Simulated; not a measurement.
# IRb (charge +1): a scan of the bond length

With the program, Python API.

Run as a notebook:

```python
import warnings

import dft as az
import matplotlib.pyplot as plt
import numpy as np
```

```python
GEOMETRY = """
Rb    0.00000    0.00000    0.00000
I     0.00000    0.00000    3.47000
"""

warnings.simplefilter("ignore", az.DeckWarning)
```

```python
geometry = az.Crystal.molecule()
for line in GEOMETRY.strip().splitlines():
    symbol, *xyz = line.split()
    geometry = geometry.atom(symbol, [float(v) for v in xyz])
```

```python
symbols = [site.symbol for site in geometry.cartesian_sites]
start = np.array([site.position_ang for site in geometry.cartesian_sites])
axis = (start[1] - start[0]) / np.linalg.norm(start[1] - start[0])
moving = [1]
lengths, energies = [2.95, 3.19, 3.47, 3.82, 4.34, 5.2, 6.25, 7.63], []
for length in lengths:
    xyz = start.copy()
    xyz[moving] += (length - np.linalg.norm(start[1] - start[0])) * axis
    point = az.Crystal.molecule()
    for symbol, place in zip(symbols, xyz):
        point = point.atom(symbol, place.tolist())
    calculation = (
        point.calculation()
        .basis(gaussian="def2-SVP")
        .functional("r2scan")
        .charge(1)
        .spin("collinear", total=1)
        .accuracy("medium")
        .scf(lower_state_search="light")
    )
    rep = calculation.run().report
    energies.append(rep["free_energy_ev"])
    print(f"r = {length:6.3f} A  E = {energies[-1]:.5f} eV  <S^2> = {abs(rep['mean_field']['state']['spin_squared']):.3f}")

print("energy above the lowest point (eV):", [round(e - min(energies), 3) for e in energies])
plt.figure(figsize=(4.5, 3))
plt.plot(lengths, np.array(energies) - min(energies), "o-")
plt.xlabel("bond length (A)")
plt.ylabel("E - E(min) (eV)")
plt.tight_layout()
plt.savefig("scan.png", dpi=100)
```

    r =  2.950 A  E = -8754.23542 eV  <S^2> = 0.752
    r =  3.190 A  E = -8754.69054 eV  <S^2> = 0.752
    r =  3.470 A  E = -8754.90088 eV  <S^2> = 0.752
    r =  3.820 A  E = -8754.95921 eV  <S^2> = 0.752
    r =  4.340 A  E = -8754.92419 eV  <S^2> = 0.752
    r =  5.200 A  E = -8754.84897 eV  <S^2> = 0.752
    r =  6.250 A  E = -8754.80264 eV  <S^2> = 0.752
    r =  7.630 A  E = -8754.77465 eV  <S^2> = 0.752
    energy above the lowest point (eV): [0.724, 0.269, 0.058, 0.0, 0.035, 0.11, 0.157, 0.185]

The lowest point is at 3.820 Å. At the shortest distance (2.95 Å) the energy is 0.72 eV higher, at the longest (7.63 Å) 0.18 eV.

Notes:
- The settings weren't tested for convergence.
- def2 sets replace the cores of elements past krypton by effective core potentials.
- The species is open-shell (spin multiplicity 2).
- Spin-orbit coupling of the heavy open-shell atom is left out.
- The spin state was assumed, and another may lie lower.
- It ran for 2.5 min on 1 thread of Arm Neoverse V1 (shared host), peak memory 0.31 GiB.
